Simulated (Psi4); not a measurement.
**UHF/jun-cc-pVDZ (ZORA, density fitting) run of C16H21B (SMILES C=C(C)[C@]12C[C@](B3/C=C\C=C/[C@H](C)/C=C\3)(C1)C2)**

What is the energy change on altering one bond length of C16H21B at UHF/jun-cc-pVDZ (ZORA, density fitting)? 

The calculation is run with Psi4 1.11.

2 further runs of the same task are left out: 2 set aside as unsound or not needed.

## 1. The system as given

C16H21B: 38 atoms, total charge 0, spin state singlet. SMILES: `C=C(C)[C@]12C[C@](B3/C=C\C=C/[C@H](C)/C=C\3)(C1)C2`. The shape is that of a GFN2-xTB optimisation. This is one conformer, not always the lowest.

Some bond lengths: C1–C2 1.325 Å, C2–C3 1.499 Å, C2–C4 1.482 Å, C4–C5 1.536 Å, C5–C6 1.559 Å, C6–B7 1.573 Å, B7–C8 1.543 Å, C8–C9 1.352 Å, C9–C10 1.440 Å, C10–C11 1.337 Å, C11–C12 1.495 Å, C12–C13 1.524 Å, C12–C14 1.500 Å, B7–C15 1.544 Å, C14–C15 1.337 Å, C4–C16 1.541 Å. Some angles: C1–C2–C3 123.2°, C1–C2–C4 121.7°, C3–C2–C4 115.2°, C2–C4–C5 127.8°, C2–C4–C16 127.1°, C2–C4–C17 127.0°, C5–C4–C16 87.1°, C5–C4–C17 87.2°, C16–C4–C17 87.0°, C4–C5–C6 75.2°.

## 2. The energy at UHF/jun-cc-pVDZ (ZORA, density fitting)

Contents of job.inp:

```
memory 3300 mb

molecule system {
  0 1
  C
  C 1 r2
  C 2 r3 1 a3
  C 2 r4 1 a4 3 d4
  C 4 r5 2 a5 1 d5
  C 5 r6 4 a6 2 d6
  B 6 r7 5 a7 4 d7
  C 7 r8 6 a8 5 d8
  C 8 r9 7 a9 6 d9
  C 9 r10 8 a10 7 d10
  C 10 r11 9 a11 8 d11
  C 11 r12 10 a12 9 d12
  C 12 r13 11 a13 10 d13
  C 12 r14 11 a14 10 d14
  C 14 r15 12 a15 11 d15
  C 4 r16 2 a16 1 d16
  C 4 r17 2 a17 1 d17
  H 1 r18 2 a18 4 d18
  H 1 r19 18 a19 2 d19
  H 3 r20 2 a20 1 d20
  H 3 r21 20 a21 2 d21
  H 3 r22 20 a22 21 d22
  H 5 r23 4 a23 2 d23
  H 5 r24 23 a24 4 d24
  H 8 r25 9 a25 10 d25
  H 9 r26 8 a26 25 d26
  H 10 r27 11 a27 12 d27
  H 11 r28 10 a28 27 d28
  H 12 r29 11 a29 28 d29
  H 13 r30 12 a30 29 d30
  H 13 r31 30 a31 12 d31
  H 13 r32 31 a32 30 d32
  H 14 r33 15 a33 7 d33
  H 15 r34 14 a34 33 d34
  H 16 r35 4 a35 2 d35
  H 16 r36 35 a36 4 d36
  H 17 r37 4 a37 2 d37
  H 17 r38 37 a38 4 d38

  r2 = 1.324694
  r3 = 1.499005
  a3 = 123.15471
  r4 = 1.481943
  a4 = 121.67566
  d4 = 179.93865
  r5 = 1.535768
  a5 = 127.77562
  d5 = 2.94094
  r6 = 1.558503
  a6 = 75.19623
  d6 = -179.88415
  r7 = 1.573345
  a7 = 124.94961
  d7 = -179.90134
  r8 = 1.543007
  a8 = 115.6937
  d8 = 80.42793
  r9 = 1.352414
  a9 = 131.3024
  d9 = 158.52337
  r10 = 1.439732
  a10 = 129.53793
  d10 = 12.75989
  r11 = 1.337366
  a11 = 127.14612
  d11 = 40.33358
  r12 = 1.495167
  a12 = 124.41721
  d12 = -2.23061
  r13 = 1.524013
  a13 = 112.5229
  d13 = 148.61139
  r14 = 1.500043
  a14 = 101.51092
  d14 = -90.46661
  r15 = 1.336529
  a15 = 123.13188
  d15 = 84.76725
  r16 = 1.541437
  a16 = 127.06494
  d16 = 123.31287
  r17 = 1.542518
  a17 = 127.02367
  d17 = -117.50592
  r18 = 1.076627
  a18 = 121.59696
  d18 = -0.1483
  r19 = 1.077306
  a19 = 116.45456
  d19 = -179.97077
  r20 = 1.089485
  a20 = 110.05871
  d20 = 121.28954
  r21 = 1.089671
  a21 = 107.79114
  d21 = -120.00003
  r22 = 1.08684
  a22 = 108.93345
  d22 = -118.02811
  r23 = 1.088383
  a23 = 117.0766
  d23 = -67.82238
  r24 = 1.088328
  a24 = 110.98114
  d24 = -137.89577
  r25 = 1.087954
  a25 = 113.41744
  d25 = -178.76013
  r26 = 1.088371
  a26 = 117.79193
  d26 = 3.8175
  r27 = 1.084577
  a27 = 117.95011
  d27 = -175.89982
  r28 = 1.082153
  a28 = 119.53266
  d28 = 4.62405
  r29 = 1.093213
  a29 = 109.46368
  d29 = -155.23629
  r30 = 1.088577
  a30 = 110.7736
  d30 = -179.84218
  r31 = 1.087906
  a31 = 108.44364
  d31 = 121.24642
  r32 = 1.087778
  a32 = 108.48861
  d32 = -117.64691
  r33 = 1.084267
  a33 = 121.55473
  d33 = 179.17169
  r34 = 1.085723
  a34 = 116.11386
  d34 = -3.82736
  r35 = 1.088548
  a35 = 116.3209
  d35 = -67.3332
  r36 = 1.088714
  a36 = 110.81667
  d36 = -137.14175
  r37 = 1.088592
  a37 = 116.24983
  d37 = 67.4766
  r38 = 1.088852
  a38 = 110.95418
  d38 = 136.82026
  symmetry c1
}

set {
  basis jun-cc-pVDZ
  reference uhf
  scf_type disk_df
  relativistic zora
}

result, w = energy("hf", return_wfn=True)
```

On the command line:

```console
$ psi4 -n 1 job.inp job.out
```

job.out:

```text
[...]
  Running in c1 symmetry.
[...]
  Nuclear repulsion = 1113.297474396674716
[...]
  Multiplicity = 1
[...]
  Nalpha       = 61
  Nbeta        = 61
[...]
    Number of basis functions: 411
[...]
   @DF-UHF iter   1:  -642.49821383091455    7.05258e-01   2.27516e-03 ADIIS/DIIS
[...]
   @DF-UHF iter   9:  -643.08487887793660   -4.96573e-07   3.78674e-07 DIIS
[...]
   @S^2 Observed:               -3.552713679E-13
[...]
    Orbital Energies [Eh]
    ---------------------
    Alpha Occupied:
       1A    -11.266805     2A    -11.261198     3A    -11.261127
       4A    -11.250658     5A    -11.247504     6A    -11.247271
       7A    -11.241019     8A    -11.239640     9A    -11.233843
      10A    -11.231779    11A    -11.230382    12A    -11.229899
      13A    -11.221638    14A    -11.221577    15A    -11.219426
      16A    -11.210236    17A     -7.578468    18A     -1.215653
      19A     -1.138997    20A     -1.074067    21A     -1.073295
      22A     -1.017117    23A     -0.981554    24A     -0.935611
      25A     -0.902887    26A     -0.898366    27A     -0.879670
      28A     -0.872338    29A     -0.827652    30A     -0.768774
      31A     -0.742213    32A     -0.722667    33A     -0.713197
      34A     -0.663876    35A     -0.651637    36A     -0.626668
[...]
  @DF-UHF Final Energy:  -643.08487887793660
   => Energetics <=
    Nuclear Repulsion Energy =           1113.2974743966747155
    One-Electron Energy =               -3079.8728904981326195
    Two-Electron Energy =                1323.4905372235214145
    Total Energy =                       -643.0848788779364895
  UHF NO Occupations:
  HONO-2 :   59  A 2.0000000
  HONO-1 :   60  A 2.0000000
[...]
 Multipole Moments:
 ------------------------------------------------------------------------------------
     Multipole            Electronic (a.u.)      Nuclear  (a.u.)        Total (a.u.)
 ------------------------------------------------------------------------------------
 L = 1.  Multiply by 2.5417464519 to convert [e a0] to [Debye]
 Dipole X            :         -2.1818489            2.2504990            0.0686500
 Dipole Y            :          3.7545015           -3.0967241            0.6577774
 Dipole Z            :          4.0647853           -3.6149210            0.4498643
 Magnitude           :                                                    0.7998511
[...]
```

Run time: 18 min. Hardware: 1 thread of Intel Xeon Platinum 8488C (Sapphire Rapids), shared host; peak memory 2.7 GiB.

## 3. The distorted shape

Contents of job.in:

```
memory 3300 mb

molecule {
  0 1
  C
  C 1 r2
  C 2 r3 1 a3
  C 2 r4 1 a4 3 d4
  C 4 r5 2 a5 1 d5
  C 5 r6 4 a6 2 d6
  B 6 r7 5 a7 4 d7
  C 7 r8 6 a8 5 d8
  C 8 r9 7 a9 6 d9
  C 9 r10 8 a10 7 d10
  C 10 r11 9 a11 8 d11
  C 11 r12 10 a12 9 d12
  C 12 r13 11 a13 10 d13
  C 12 r14 11 a14 10 d14
  C 14 r15 12 a15 11 d15
  C 4 r16 2 a16 1 d16
  C 4 r17 2 a17 1 d17
  H 1 r18 2 a18 4 d18
  H 1 r19 18 a19 2 d19
  H 3 r20 2 a20 1 d20
  H 3 r21 20 a21 2 d21
  H 3 r22 20 a22 21 d22
  H 5 r23 4 a23 2 d23
  H 5 r24 23 a24 4 d24
  H 8 r25 9 a25 10 d25
  H 9 r26 8 a26 25 d26
  H 10 r27 11 a27 12 d27
  H 11 r28 10 a28 27 d28
  H 12 r29 11 a29 28 d29
  H 13 r30 12 a30 29 d30
  H 13 r31 30 a31 12 d31
  H 13 r32 31 a32 30 d32
  H 14 r33 15 a33 7 d33
  H 15 r34 14 a34 33 d34
  H 16 r35 4 a35 2 d35
  H 16 r36 35 a36 24 d36
  H 17 r37 4 a37 2 d37
  H 17 r38 37 a38 4 d38

  r2 = 1.324694
  r3 = 1.499005
  a3 = 123.15471
  r4 = 1.481943
  a4 = 121.67566
  d4 = 179.93865
  r5 = 1.535768
  a5 = 127.77562
  d5 = 2.94094
  r6 = 1.558503
  a6 = 75.19623
  d6 = -179.88415
  r7 = 1.573345
  a7 = 124.94961
  d7 = -179.90134
  r8 = 1.543007
  a8 = 115.6937
  d8 = 80.42793
  r9 = 1.352414
  a9 = 131.3024
  d9 = 158.52337
  r10 = 1.439732
  a10 = 129.53793
  d10 = 12.75989
  r11 = 1.337366
  a11 = 127.14612
  d11 = 40.33358
  r12 = 1.495167
  a12 = 124.41721
  d12 = -2.23061
  r13 = 1.524013
  a13 = 112.5229
  d13 = 148.61139
  r14 = 1.500043
  a14 = 101.51092
  d14 = -90.46661
  r15 = 1.336529
  a15 = 123.13188
  d15 = 84.76725
  r16 = 1.541437
  a16 = 127.06494
  d16 = 123.31287
  r17 = 1.542518
  a17 = 127.02367
  d17 = -117.50592
  r18 = 1.076627
  a18 = 121.59696
  d18 = -0.1483
  r19 = 1.077306
  a19 = 116.45456
  d19 = -179.97077
  r20 = 1.089485
  a20 = 110.05871
  d20 = 121.28954
  r21 = 1.089671
  a21 = 107.79114
  d21 = -120.00003
  r22 = 1.08684
  a22 = 108.93345
  d22 = -118.02811
  r23 = 1.088383
  a23 = 117.0766
  d23 = -67.82238
  r24 = 1.088328
  a24 = 110.98114
  d24 = -137.89577
  r25 = 1.087954
  a25 = 113.41744
  d25 = -178.76013
  r26 = 1.088371
  a26 = 117.79193
  d26 = 3.8175
  r27 = 1.084577
  a27 = 117.95011
  d27 = -175.89982
  r28 = 1.082153
  a28 = 119.53266
  d28 = 4.62405
  r29 = 1.093213
  a29 = 109.46368
  d29 = -155.23629
  r30 = 1.088577
  a30 = 110.7736
  d30 = -179.84218
  r31 = 1.087906
  a31 = 108.44364
  d31 = 121.24642
  r32 = 1.087778
  a32 = 108.48861
  d32 = -117.64691
  r33 = 1.084267
  a33 = 121.55473
  d33 = 179.17169
  r34 = 1.085723
  a34 = 116.11386
  d34 = -3.82736
  r35 = 1.3063
  a35 = 116.32089
  d35 = -67.33319
  r36 = 1.088714
  a36 = 110.81667
  d36 = 179.55057
  r37 = 1.088592
  a37 = 116.24983
  d37 = 67.4766
  r38 = 1.088852
  a38 = 110.95418
  d38 = 136.82026
  units angstrom
  symmetry c1
}

set basis jun-cc-pVDZ
set reference uhf
set scf_type disk_df
set guess_mix true
set relativistic zora

result, w = energy('hf', return_wfn=True)
print_variables()
```

On the command line:

```console
$ psi4 -i job.in -o job.out -n 1
```

job.out:

```text
[...]
  Running in c1 symmetry.
[...]
  Nuclear repulsion = 1112.238971256718969
[...]
  Multiplicity = 1
[...]
  Nalpha       = 61
  Nbeta        = 61
[...]
    Number of basis functions: 411
[...]
   @DF-UHF iter   1:  -642.46925049415165    6.15300e-01   2.28503e-03 DIIS/ADIIS
[...]
   @DF-UHF iter  11:  -643.06437014949097   -1.60441e-07   2.38983e-07 DIIS
[...]
   @S^2 Observed:                2.035307268E-06
[...]
    Orbital Energies [Eh]
    ---------------------
    Alpha Occupied:
       1A    -11.266447     2A    -11.261720     3A    -11.261118
       4A    -11.255279     5A    -11.250835     6A    -11.250737
       7A    -11.247273     8A    -11.241823     9A    -11.239772
      10A    -11.234814    11A    -11.233479    12A    -11.230971
      13A    -11.224824    14A    -11.222478    15A    -11.218896
      16A    -11.210780    17A     -7.579245    18A     -1.217778
      19A     -1.139110    20A     -1.074839    21A     -1.073377
      22A     -1.017350    23A     -0.981528    24A     -0.936348
      25A     -0.901200    26A     -0.890972    27A     -0.879326
      28A     -0.873643    29A     -0.828128    30A     -0.769137
      31A     -0.741687    32A     -0.719697    33A     -0.710653
      34A     -0.664285    35A     -0.651721    36A     -0.627100
[...]
  @DF-UHF Final Energy:  -643.06437014949097
   => Energetics <=
    Nuclear Repulsion Energy =           1112.2389712567189690
    One-Electron Energy =               -3077.7010910482140389
    Two-Electron Energy =                1322.3977496420041007
    Total Energy =                       -643.0643701494909692
  UHF NO Occupations:
  HONO-2 :   59  A 1.9999999
  HONO-1 :   60  A 1.9999996
[...]
 Multipole Moments:
 ------------------------------------------------------------------------------------
     Multipole            Electronic (a.u.)      Nuclear  (a.u.)        Total (a.u.)
 ------------------------------------------------------------------------------------
 L = 1.  Multiply by 2.5417464519 to convert [e a0] to [Debye]
 Dipole X            :         -1.8969558            2.0788791            0.1819233
 Dipole Y            :          3.7073130           -3.0605445            0.6467684
 Dipole Z            :          4.1304645           -3.6762247            0.4542398
 Magnitude           :                                                    0.8110113
[...]
```

Wall time 19 min (1 thread of Intel Xeon Platinum 8488C (Sapphire Rapids), shared host); peak memory 2.7 GiB.

## 4. Summary of results

Level: UHF/jun-cc-pVDZ (ZORA, density fitting).

| quantity | value |
| --- | --- |
| first shape: total energy | -643.08488 Eh |
| first shape: dipole moment | 2.03 D |
| first shape: HOMO energy | -8.73 eV |
| first shape: LUMO energy | 1.29 eV |
| first shape: HOMO–LUMO gap | 10.02 eV |
| distorted shape: total energy | -643.06437 Eh |
| distorted shape: dipole moment | 2.06 D |
| distorted shape: HOMO energy | -8.73 eV |
| distorted shape: LUMO energy | 1.29 eV |
| distorted shape: HOMO–LUMO gap | 10.02 eV |
| energy change with the C16–H35 bond stretched from 1.089 to 1.306 Å | 0.558 eV |

In words: With the C16–H35 bond stretched from 1.089 to 1.306 Å the energy rises by 0.56 eV (53.8 kJ/mol). The first shape isn't relaxed at this level, so the change isn't measured from a minimum.
